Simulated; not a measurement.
# C2H4BClO: energies of removing a hydrogen, by script

Aim: energies of removing a hydrogen, for C2H4BClO, run from a script.

All numbers are computed with an electronic-structure code, driven from Python. Level of theory: r2SCAN0/def2-TZVP.

### Step 1. The system

Bond lengths: B1–O2 1.448 Å, O2–C3 1.392 Å, C3–C4 1.336 Å, C3–Cl5 1.778 Å, B1–H6 1.245 Å, B1–H7 1.179 Å, C4–H8 1.089 Å, C4–H9 1.054 Å. Angles: B1–O2–C3 122.8°, O2–B1–H6 119.6°, O2–B1–H7 125.1°, H6–B1–H7 115.2°, O2–C3–C4 118.9°, O2–C3–Cl5 123.1°, C4–C3–Cl5 117.6°, C3–C4–H8 118.9°, C3–C4–H9 123.6°, H8–C4–H9 116.6°.

The script holds or builds the structure itself.

### Step 2. The code

The input, bde_c2h4bclo.py:

```python
"""Cost of removing each kind of hydrogen from C2H4BClO, fragments frozen."""

import logging
import sys

import dft

logging.basicConfig(stream=sys.stdout, format="%(name)s: %(message)s")
logger = logging.getLogger("calc")
logger.setLevel(logging.INFO)


def energy_of(molecule, charge=0, unpaired=0):
    calc = molecule.calculation().basis(gaussian="def2-TZVP").functional("r2scan0")
    if charge:
        calc = calc.charge(charge)
    if unpaired:
        calc = calc.spin("collinear", total=unpaired)
    report = calc.run(threads=1, pin="off").report
    if report["published_state_doubts"]:
        print("  doubts:", report["published_state_doubts"])
    return report["free_energy_ev"]

def without(molecule, index):
    rest = dft.Crystal.molecule()
    for i, site in enumerate(molecule.cartesian_sites):
        if i != index:
            rest = rest.atom(site.symbol, site.position_ang)
    return rest

geometry_ang = [
    ("B", (-0.2283, 1.7754, -0.5921)),
    ("O", (-0.2147, 0.6921, 0.3693)),
    ("C", (0.0784, -0.6233, 0.0192)),
    ("C", (0.2122, -1.5339, 0.9872)),
    ("Cl", (0.4853, -1.118, -1.6393)),
    ("H", (-0.5581, 2.9185, -0.2259)),
    ("H", (-0.0266, 1.6581, -1.7482)),
    ("H", (-0.0473, -1.2583, 2.0084)),
    ("H", (0.3876, -2.5568, 0.8044)),
]
mol = dft.Crystal.molecule()
for symbol, xyz in geometry_ang:
    mol = mol.atom(symbol, xyz)

whole = energy_of(mol, 0)
hydrogen = energy_of(dft.Crystal.molecule().atom("H", (0, 0, 0)), 0, 1)
logger.info(f"E(molecule) = {whole:.5f} eV, E(H) = {hydrogen:.5f} eV")
for index in [6, 8]:
    radical = energy_of(without(mol, index), 0, 1)
    logger.info(f"H{index}: homolysis {(radical + hydrogen - whole):.3f} eV")
    anion = energy_of(without(mol, index), -1)
    logger.info(f"H{index}: loss of a proton {(anion - whole):.3f} eV")
```

### Step 3. What the engine is handed

The engine receives this input (first run):

```yaml
crystal:
  periodic: [false, false, false]
  atoms:
    - { symbol: B, position_ang: [-0.2283, 1.7754, -0.5921] }
    - { symbol: O, position_ang: [-0.2147, 0.6921, 0.3693] }
    - { symbol: C, position_ang: [0.0784, -0.6233, 0.0192] }
    - { symbol: C, position_ang: [0.2122, -1.5339, 0.9872] }
    - { symbol: Cl, position_ang: [0.4853, -1.118, -1.6393] }
    - { symbol: H, position_ang: [-0.5581, 2.9185, -0.2259] }
    - { symbol: H, position_ang: [-0.0266, 1.6581, -1.7482] }
    - { symbol: H, position_ang: [-0.0473, -1.2583, 2.0084] }
    - { symbol: H, position_ang: [0.3876, -2.5568, 0.8044] }
basis:
  gaussian:
    orbitals: def2-TZVP
hamiltonian:
  xc: r2scan0
```

### Step 4. Running it

Run with:

```sh
> python bde_c2h4bclo.py
```

Log:

```text
calc: E(molecule) = -17382.49223 eV, E(H) = -13.60215 eV
calc: H6: homolysis 4.558 eV
calc: H6: loss of a proton 18.259 eV
calc: H8: homolysis 5.214 eV
calc: H8: loss of a proton 17.448 eV
```

It took 80 s on 1 thread of Arm Neoverse V1, shared host; peak memory 0.55 GiB.

### Step 5. Inputs of later runs

The engine's inputs for some of the other runs:

Run 2, against run 1:

```diff
@@ -4,9 +4 @@
-    - { symbol: B, position_ang: [-0.2283, 1.7754, -0.5921] }
-    - { symbol: O, position_ang: [-0.2147, 0.6921, 0.3693] }
-    - { symbol: C, position_ang: [0.0784, -0.6233, 0.0192] }
-    - { symbol: C, position_ang: [0.2122, -1.5339, 0.9872] }
-    - { symbol: Cl, position_ang: [0.4853, -1.118, -1.6393] }
-    - { symbol: H, position_ang: [-0.5581, 2.9185, -0.2259] }
-    - { symbol: H, position_ang: [-0.0266, 1.6581, -1.7482] }
-    - { symbol: H, position_ang: [-0.0473, -1.2583, 2.0084] }
-    - { symbol: H, position_ang: [0.3876, -2.5568, 0.8044] }
+    - { symbol: H, position_ang: [0.0, 0.0, 0.0] }
@@ -17,0 +10,3 @@
+magnetization:
+  spin_polarized: true
+  initial_magnetization: 1.0
```

Run 3, against run 1:

```diff
@@ -10 +9,0 @@
-    - { symbol: H, position_ang: [-0.0266, 1.6581, -1.7482] }
@@ -17,0 +17,3 @@
+magnetization:
+  spin_polarized: true
+  initial_magnetization: 1.0
```

Run 6, against run 1:

```diff
@@ -12 +11,0 @@
-    - { symbol: H, position_ang: [0.3876, -2.5568, 0.8044] }
@@ -17,0 +17 @@
+total_charge: -1.0
```

### Step 6. What the script built

Run 6 starts from these 8 atoms:

```xyz
8

B    -0.228    1.775   -0.592
O    -0.215    0.692    0.369
C     0.078   -0.623    0.019
C     0.212   -1.534    0.987
Cl    0.485   -1.118   -1.639
H    -0.558    2.918   -0.226
H    -0.027    1.658   -1.748
H    -0.047   -1.258    2.008
```

### Step 7. Run by run

The 6 runs, in the order started:

```
run               system  unpaired or total moment  energy (eV)  <S²>  SCF cycles  CPU time (s)
  1             C2H4BClO                   not set  -17382.4922  0.00          18            10
  2                    H                         1     -13.6022  0.75           8          0.29
  3             C2H3BClO                         1  -17364.3318  0.75          31            26
  4  C2H3BClO, charge -1                   not set  -17364.2331  0.00          18            10
  5             C2H3BClO                         1  -17363.6758  0.79          26            22
  6  C2H3BClO, charge -1                   not set  -17365.0447  0.00          19            11
```

Totals carry meaning only in balanced differences at one level of theory.

### Step 8. What came out

```
                                              quantity                          value
weakest bond to hydrogen among those tried (homolysis)  H6 (counted from 0), 4.558 eV
            easiest loss of a proton among those tried                  H8, 17.448 eV
                                         runs compared                              6
```

In words: The fragments aren't relaxed and zero-point energy is left out, so these aren't bond dissociation enthalpies. Losing a bare proton in the gas phase costs far more than homolysis, as charges must be parted. All 6 runs converged, in 8 to 31 cycles. Caveats:
- The geometry is a force-field or estimated start, not a minimum of this method, and the basis set is short of its limit. All parts are taken at fixed geometry, without zero-point energy.
- Anions want diffuse functions, which this basis lacks.
